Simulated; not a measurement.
# Li3H8: one candidate of a structure search

The task: take a trial cell of Li3H8 to zero force and stress.

Method: DFT PBE, scalar-relativistic, plane waves, PAW.

## 1. The structure to begin with

The structure is orthorhombic, space group C222 (No. 21). Conventional cell: a = 5.851 Å, b = 9.556 Å, c = 3.480 Å, α = 90.00°, β = 90.00°, γ = 90.00°. Around Li (site symmetry 222) lie 6 H at 1.74 to 1.80 Å. Li (site symmetry 2) is surrounded by 5 H at 1.68 to 1.95 Å. Around H (site symmetry 222) lie 2 Li at 1.68 Å. H (site symmetry 222) is surrounded by 2 Li at 1.74 Å. H (site symmetry 2) is surrounded by 2 Li at 1.75 Å. H (site symmetry 1) has 2 Li at 1.80 to 1.95 Å in its first shell of neighbours.

Structure file:

```
Li H
1.0
     2.92559   -4.77824    0.00000
     2.92559    4.77824    0.00000
     0.00000    0.00000    3.47992
Li H
3 8
Direct
  0.00000 0.00000 0.00000
  0.67600 0.32400 0.00000
  0.32400 0.67600 0.00000
  0.50000 0.50000 0.00000
  0.00000 0.00000 0.50000
  0.69800 0.30200 0.50000
  0.30200 0.69800 0.50000
  0.00500 0.30900 0.15000
  0.99500 0.69100 0.15000
  0.30900 0.00500 0.85000
  0.69100 0.99500 0.85000
```

The cell is invented: species swapped into a database cell of W3O8 (C222, No. 21), with Li on the W sites and H on the O sites. Its size is a rough estimate.

## 2. A first look at the guess

input.yaml

```yaml
crystal:
  lattice:
    - [2.92558644, -4.77824408, 0.0]
    - [2.92558644, 4.77824408, 0.0]
    - [0.0, 0.0, 3.47991773]
  atoms:
    - { symbol: Li, position: [0.0, 0.0, 0.0] }
    - { symbol: Li, position: [0.676, 0.324, 0.0] }
    - { symbol: Li, position: [0.324, 0.676, 0.0] }
    - { symbol: H, position: [0.5, 0.5, 0.0] }
    - { symbol: H, position: [0.0, 0.0, 0.5] }
    - { symbol: H, position: [0.69800001, 0.30199999, 0.5] }
    - { symbol: H, position: [0.30199999, 0.69800001, 0.5] }
    - { symbol: H, position: [0.005, 0.30899999, 0.15000001] }
    - { symbol: H, position: [0.995, 0.69100001, 0.15000001] }
    - { symbol: H, position: [0.30899999, 0.005, 0.84999999] }
    - { symbol: H, position: [0.69100001, 0.995, 0.84999999] }
basis:
  ecutwfc: 420
kpoints:
  mp_grid: { grid: [4, 4, 6] }
hamiltonian:
  xc: pbe
scf:
  occupations: { method: gaussian, width: 0.1 }
  lower_state_search: "off"
output:
  forces: true
  stress: true
  eigenvalues: true
```

Run with:

```sh
$ dft run input.yaml --threads 1 --pin off --max-ram 2560MiB --backend cpu --events-out ev --progress --plain --runs-dir out
```

Log, shortened:

```text
[...]
SCF converged after 6 iterations
Free energy (F): -732.992499 eV
[...]
E sigma→0 (E₀):  -732.990068 eV
Entropy (-TS):   -0.004863 eV (-0.442 meV/atom)
Fermi energy:    -1.566101 eV
[...]
--- Forces (eV/Å), atoms counted from 1 ---
  atom   1  Li     0.00000000     0.00000000     0.00000000
  atom   2  Li     0.00000000    -0.39300926     0.00000000
  atom   3  Li     0.00000000     0.39300926     0.00000000
  atom   4  H      0.00000000     0.00000000     0.00000000
  atom   5  H      0.00000000     0.00000000     0.00000000
  atom   6  H      0.00000000    -0.29873551     0.00000000
  atom   7  H     -0.00000000     0.29873551     0.00000000
  atom   8  H     -0.37469172     0.42187599     0.47484407
[...]
--- Stress (GPa, compression-positive) ---
       -6.427096       0.000000       0.000000
        0.000000      -1.009979       0.000000
        0.000000       0.000000      -0.109874
  P = ⅓ Tr σ = -2.5156 GPa (-25.156 kbar)
--- Band table (eV; the first three rows and the last of 28) ---
  k-point 0: bands = ["-45.4512", "-45.3553", "-45.3498", "-7.3639", "-4.0755", "-3.3867", "-3.1072", "-2.1133", "-1.8712", "-1.7272", "0.5147", "5.2328", "6.3097", "8.8459", "9.0935", "9.4204", "9.6529", "10.5886", "10.8937", "11.2866"]
[...]
```

Wall time 8.3 s (1 thread of Intel Xeon at 2.50GHz (Skylake/Cascade Lake), shared host); peak memory 0.33 GiB.

The probe gives pressure -2.5 GPa, largest force 0.74 eV/Å, gap on this mesh none (metal). A guess like this is first relaxed loosely on the coarse mesh.

[end of part 1 of 3]
